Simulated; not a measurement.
**Ca2Zn: a trial structure relaxed**

Where does Ca2Zn go from the start given, cubic Laves (C15) type (Fd-3m, No. 227)?

Method: DFT PBE, scalar-relativistic, plane waves, PAW.

**1. The structure to begin with**

The structure is cubic, space group Fd-3m (No. 227). Conventional cell: a = 9.595 Å, b = 9.595 Å, c = 9.595 Å, α = 90.00°, β = 90.00°, γ = 90.00°. Around Ca (site symmetry -3m) lie 6 Ca at 3.39 Å. Zn (site symmetry -43m) is surrounded by 12 Ca at 3.98 Å and 4 Zn at 4.15 Å.

Structure file:

```
Ca Zn
1.0
     0.00000    4.79739    4.79739
     4.79739    0.00000    4.79739
     4.79739    4.79739    0.00000
Ca Zn
4 2
Direct
  0.62500 0.62500 0.62500
  0.12500 0.62500 0.62500
  0.62500 0.62500 0.12500
  0.62500 0.12500 0.62500
  0.00000 0.00000 0.00000
  0.25000 0.25000 0.25000
```

**2. Probe: one point at the start**

The input, input.yaml:

```yaml
crystal:
  lattice:
    - [0.0, 4.7973900227, 4.7973900227]
    - [4.7973900227, 0.0, 4.7973900227]
    - [4.7973900227, 4.7973900227, 0.0]
  atoms:
    - { symbol: Ca, position: [0.625, 0.625, 0.625] }
    - { symbol: Ca, position: [0.125, 0.625, 0.625] }
    - { symbol: Ca, position: [0.625, 0.625, 0.125] }
    - { symbol: Ca, position: [0.625, 0.125, 0.625] }
    - { symbol: Zn, position: [0.0, 0.0, 0.0] }
    - { symbol: Zn, position: [0.25, 0.25, 0.25] }
basis:
  ecutwfc: 420
kpoints:
  mp_grid: { grid: [4, 4, 4] }
hamiltonian:
  xc: pbe
scf:
  occupations: { method: gaussian, width: 0.1 }
  lower_state_search: "off"
output:
  forces: true
  stress: true
  eigenvalues: true
```

The run is started by

```
dft run input.yaml --threads 1 --pin off --max-ram 2560MiB --backend cpu --events-out ev --progress --plain --runs-dir out
```

The program printed (excerpt; [...] marks lines left out):

```text
Warning: RAYON_NUM_THREADS=1 ignored (pool sized by the plan → 1); use --threads N
[...]
Pseudopotentials: kind: paw
Pseudopotential: Ca, paw, valence charge 10, recommended cutoff 420 eV (normal), Ca.paw
Pseudopotential: Zn, paw, valence charge 12, recommended cutoff 420 eV (normal), Zn.paw
Functional definition: PBE
[...]
Crystal: 6 atoms, lattice volume = 220.823 Å³
Basis set: ecut = 420 eV, 4285 PW (Γ), exchange–correlation on 96×96×96 points (8 copies of the dense FFT grid, shifted against one another)
Bands: 39, of which v1, the nominal top of the filled ones, is band 32 counted from 1 (31 counted from 0)
Symmetry: 48 space group operations
Space group: Fd-3m (ITA 227), of the structure as read, at distance tolerance 6.0e-5 Å
k-points: 8 of 64
[...]
SCF iter   1: F=—  HF=-13902.702745 eV  |F-HF|=—  |Δ(HF+E_count)|=         —  Δρ=2.87e-3  dr2=5.67e-2  ethr=1.77e-3  ⟨swp⟩=9.2  Hψ=1440  notcnv=0
[...]
SCF iter   8: F=-13902.694946 eV  HF=-13902.694946 eV  |F-HF|=2.95e-10  |Δ(HF+E_count)|=   1.67e-9  Δρ=2.38e-6  dr2=1.95e-8  ethr=1.56e-10  ⟨swp⟩=8.6  Hψ=1445  notcnv=0
[...]
SCF converged after 8 iterations
Free energy (F): -13902.694946 eV
[...]
E sigma→0 (E₀):  -13902.670776 eV
Entropy (-TS):   -0.048340 eV (-8.057 meV/atom)
Fermi energy:    4.841992 eV
[...]
--- Forces (eV/Å), atoms counted from 1 ---
  atom   1  Ca     0.00000000    -0.00000000    -0.00000000
  atom   2  Ca     0.00000000    -0.00000000    -0.00000000
  atom   3  Ca     0.00000000     0.00000000     0.00000000
  atom   4  Ca     0.00000000     0.00000000     0.00000000
  atom   5  Zn    -0.00000000     0.00000000     0.00000000
  atom   6  Zn    -0.00000000     0.00000000     0.00000000
[...]
--- Stress (GPa, compression-positive) ---
       -0.241841      -0.000000      -0.000000
       -0.000000      -0.241841      -0.000000
        0.000000      -0.000000      -0.241841
  P = ⅓ Tr σ = -0.2418 GPa (-2.418 kbar)
--- Band table (eV; the first three rows and the last of 8) ---
[...]
```

It took 5 s on 1 thread of Arm Neoverse V1, shared host; peak memory 0.43 GiB.

The probe gives pressure -0.2 GPa, largest force 0.00 eV/Å, gap on this mesh none (metal). By this gap the next run takes a mesh of 8×8×8.

**3. Full relaxation**

input.yaml: that of step 2 with these lines changed.

```diff
@@ -15,3 +15,3 @@
 kpoints:
-  mp_grid: { grid: [4, 4, 4] }
+  mp_grid: { grid: [8, 8, 8] }
 hamiltonian:
@@ -20,3 +20,2 @@
   occupations: { method: gaussian, width: 0.1 }
-  lower_state_search: "off"
 output:
@@ -25 +24,10 @@
   eigenvalues: true
+  write_density: true
+  write_potential: true
+  elf: true
+  volumetric_format: npy
+relax:
+  adjacent_minimum: "off"
+  f_tol: 0.01
+  max_steps: 80
+  cell: { stress_tol: 0.05 }
```

The run is started by

```
dft run input.yaml --threads 1 --pin off --max-ram 2560MiB --backend cpu --events-out ev --progress --plain --runs-dir out
```

The program printed (excerpt; [...] marks lines left out):

```text
Warning: RAYON_NUM_THREADS=1 ignored (pool sized by the plan → 1); use --threads N
[...]
[... 4 set-up lines as earlier in the session ...]
[...]
Crystal: 6 atoms, lattice volume = 220.823 Å³
Basis set: ecut = 420 eV, 4285 PW (Γ), exchange–correlation on 96×96×96 points (8 copies of the dense FFT grid, shifted against one another)
Bands: 39, of which v1, the nominal top of the filled ones, is band 32 counted from 1 (31 counted from 0)
[... 2 set-up lines as earlier in the session ...]
k-points: 29 of 512
[...]
SCF iter   1: F=—  HF=-13902.711531 eV  |F-HF|=—  |Δ(HF+E_count)|=         —  Δρ=3.02e-3  dr2=6.63e-2  ethr=1.77e-3  ⟨swp⟩=9.4  Hψ=5322  notcnv=0
[...]
       -0.000000       0.000000      -0.045007
  P = ⅓ Tr σ = -0.0450 GPa (-0.450 kbar)
--- Band table (eV; the first three rows and the last of 29) ---
[...]
--- Relaxed structure (2 steps of the walk, 2 accepted, 1 SCFs on fresh bases) ---
  F+E_penalty+E_count = -13902.70481123 eV   max|allowed force component| = 6.303e-17 eV/Å   (the final SCF, on the basis selected at the relaxed cell)
  cell:  # Å, volume = 220.4336 Å³
    - [5.6228226534882965e-36, 4.794565797264042, 4.794565797264042]
    - [4.794565797264042, 5.09537203289559e-35, 4.794565797264042]
    - [4.794565797264042, 4.794565797264042, -7.115607428750674e-36]
  atoms:
    - { symbol: Ca, position: [0.6249999999999999, 0.6249999999999999, 0.6249999999999999] }
    - { symbol: Ca, position: [0.125, 0.6249999999999999, 0.6249999999999998] }
    - { symbol: Ca, position: [0.6249999999999999, 0.6249999999999999, 0.125] }
    - { symbol: Ca, position: [0.6249999999999999, 0.125, 0.6249999999999998] }
    - { symbol: Zn, position: [2.2552366919876142e-35, 6.371814131449866e-36, -2.2402083147847414e-35] }
    - { symbol: Zn, position: [0.25, 0.25, 0.25] }
```

Run time: 55 s. Hardware: 1 thread of Arm Neoverse V1, shared host; peak memory 0.55 GiB.

Step by step:

```csv
step,E - E(step 1) (eV/cell),largest force component (eV/Å),pressure (GPa),volume (Å³)
1,0.0000,0.0000,-0.06,220.82
2,-0.0002,0.0000,-0.05,220.43
3,-0.0001,0.0000,-0.05,220.43
```

Step 1 is the start. Step 3 repeats the geometry before it on a plane-wave basis chosen anew for that cell, so its energy need not be comparable with the rows above.

Lengths and angles in the start's conventional setting:

|  | before | after | change |
| --- | --- | --- | --- |
| a (Å) | 9.595 | 9.589 | -0.1 % |
| b (Å) | 9.595 | 9.589 | -0.1 % |
| c (Å) | 9.595 | 9.589 | -0.1 % |
| volume (Å³/atom) | 36.80 | 36.74 | -0.2 % |
| shortest distance (Å) | 3.392 | 3.390 | -0.1 % |
| space group (0.01 Å) | Fd-3m | Fd-3m | same |

The run keeps the 48 symmetry operations of the start, so it could not have lowered the symmetry.

The maps below are laid out on this run's own conventional cell (a, b, c = 9.589, 9.589, 9.589 Å).

Density in a lattice plane of the grid's cell (edges 9.59 and 9.59 Å, at 0.125 of the third edge), which holds Ca.

Ten even steps from '0' (0.04 e/Å³) to '9' (6.20 e/Å³):
```
000000001210000000000000
000000016961000000000000
000000016961000000000000
000000001210000000000000
000000000000000000000000
001210000000000000000000
016961000000000000000000
016961000000000000000000
001210000000000000000000
000000000000000000000000
000000000000000000001210
000000000000000000016961
000000000000000000016961
000000000000000000001210
000000000000000000000000
000000000000001210000000
000000000000016961000000
000000000000016961000000
000000000000001210000000
000000000000000000000000
```
Columns run along the first of these edges and rows up along the second, over one cell in 24 and 20 even steps from the bottom left corner. Atoms in the plane (fractional): Ca at (0.12, 0.62), Ca at (0.62, 0.12), Ca at (0.38, 0.88), Ca at (0.88, 0.38).

ELF in the same plane.

Ten even steps from ' ' (0.04) to '@' (0.86):
```
::----==--..  ::%%@@##::  ----::::::::::::::--::
----======..  %%@@@@@@##  ::++======--::....::--
--======++::  ##@@@@@@%%  ..======------::....::
::::::::----  ::##@@%%::  ..--==----::::--::::::
          ..::..          ::------::::::------::
  ::%%@@##::  ----::::::::::::::--::::----==--..
  %%@@@@@@##  ::++======--::....::------======..
  ##@@@@@@%%  ..======------::....::--======++::
  ::##@@%%::  ..--==----::::--::::::::::::::----
::..          ::------::::::------::          ..
  ----::::::::::::::--::::----==--..  ::%%@@##::
  ::++======--::....::------======..  %%@@@@@@##
  ..======------::....::--======++::  ##@@@@@@%%
  ..--==----::::--::::::::::::::----  ::##@@%%::
  ::------::::::------::          ..::..        
::::::::--::::----==--..  ::%%@@##::  ----::::::
--::....::------======..  %%@@@@@@##  ::++======
----::....::--======++::  ##@@@@@@%%  ..======--
::::--::::::::::::::----  ::##@@%%::  ..--==----
::::------::          ..::..          ::------::
```
Columns run along the first of these edges and rows up along the second, over one cell in 24 and 20 even steps from the bottom left corner. Atoms in the plane (fractional): Ca at (0.12, 0.62), Ca at (0.62, 0.12), Ca at (0.38, 0.88), Ca at (0.88, 0.38).

Both are smooth fields of the valence electrons: close to the nuclei they are not physical.

Outside the cores ELF peaks at 0.82 between the atoms, 2.1 Å from Ca.

**4. Changed: lower_state_search standard**

The input, input.yaml:

```yaml
crystal:
  lattice:
    - [0.0, 4.7945657973, 4.7945657973]
    - [4.7945657973, 0.0, 4.7945657973]
    - [4.7945657973, 4.7945657973, 0.0]
  atoms:
    - { symbol: Ca, position: [0.625, 0.625, 0.625] }
    - { symbol: Ca, position: [0.125, 0.625, 0.625] }
    - { symbol: Ca, position: [0.625, 0.625, 0.125] }
    - { symbol: Ca, position: [0.625, 0.125, 0.625] }
    - { symbol: Zn, position: [0.0, 0.0, 0.0] }
    - { symbol: Zn, position: [0.25, 0.25, 0.25] }
basis:
  ecutwfc: 420
kpoints:
  mp_grid: { grid: [8, 8, 8] }
hamiltonian:
  xc: pbe
scf:
  occupations: { method: gaussian, width: 0.1 }
  lower_state_search: standard
output:
  forces: true
  eigenvalues: true
  stress: true
```

The run is started by

```
dft run input.yaml --threads 1 --pin off --max-ram 2560MiB --backend cpu --events-out ev --progress --plain --runs-dir out
```

The program printed (excerpt; [...] marks lines left out):

```text
Warning: RAYON_NUM_THREADS=1 ignored (pool sized by the plan → 1); use --threads N
[...]
[... 4 set-up lines as earlier in the session ...]
[...]
Crystal: 6 atoms, lattice volume = 220.434 Å³
Basis set: ecut = 420 eV, 4285 PW (Γ), exchange–correlation on 96×96×96 points (8 copies of the dense FFT grid, shifted against one another)
Bands: 39, of which v1, the nominal top of the filled ones, is band 32 counted from 1 (31 counted from 0)
[... 2 set-up lines as earlier in the session ...]
k-points: 29 of 512
[...]
SCF iter   1: F=—  HF=-13902.711496 eV  |F-HF|=—  |Δ(HF+E_count)|=         —  Δρ=3.01e-3  dr2=6.58e-2  ethr=1.77e-3  ⟨swp⟩=9.4  Hψ=5330  notcnv=0
[...]
SCF iter   8: F=-13902.704811 eV  HF=-13902.704811 eV  |F-HF|=9.59e-10  |Δ(HF+E_count)|=   3.30e-8  Δρ=1.70e-6  dr2=1.18e-8  ethr=1.56e-10  ⟨swp⟩=8.4  Hψ=4470  notcnv=0
[...]
SCF converged after 8 iterations
Free energy (F): -13902.704811 eV
[...]
E sigma→0 (E₀):  -13902.683505 eV
Entropy (-TS):   -0.042613 eV (-7.102 meV/atom)
Fermi energy:    4.863398 eV
[...]
--- Forces (eV/Å), atoms counted from 1 ---
  atom   1  Ca     0.00000000    -0.00000000    -0.00000000
  atom   2  Ca     0.00000000    -0.00000000     0.00000000
  atom   3  Ca     0.00000000    -0.00000000     0.00000000
  atom   4  Ca     0.00000000     0.00000000     0.00000000
  atom   5  Zn     0.00000000    -0.00000000     0.00000000
  atom   6  Zn     0.00000000     0.00000000     0.00000000
[...]
--- Stress (GPa, compression-positive) ---
       -0.044999       0.000000       0.000000
       -0.000000      -0.044999      -0.000000
       -0.000000      -0.000000      -0.044999
  P = ⅓ Tr σ = -0.0450 GPa (-0.450 kbar)
--- Band table (eV; the first three rows and the last of 29) ---
[...]
```

It took 16 s on 1 thread of Arm Neoverse V1, shared host; peak memory 0.53 GiB.

```
    run     ending  energy change  pressure (GPa)  gap (eV)  force (eV/Å)  cycles  time
 step 3  converged              0             0.0      0.00          0.00       -  55 s
variant  converged   0.0 meV/atom             0.0      0.00          0.00       8  16 s
```

The changed input (search for lower states) leaves the energy the same to the digits printed.

**5. Results**

Formation energies count from the elements, computed with the same settings in runs not shown here.

| quantity | value |
| --- | --- |
| cell (conventional) | a = 9.589 Å, b = 9.589 Å, c = 9.589 Å, α = 90.00°, β = 90.00°, γ = 90.00° |
| space group | Fd-3m (No. 227) |
| volume | 36.74 Å³/atom |
| gap on the mesh | none (metal) |
| formation energy from the elements | +0.470 eV/atom |

In words: The space group stayed Fd-3m, and from the first guess the volume went from 36.80 to 36.74 Å³/atom. The formation energy of +0.47 eV/atom is positive, so the elements lie lower than this structure; another structure of the compound can lie lower.
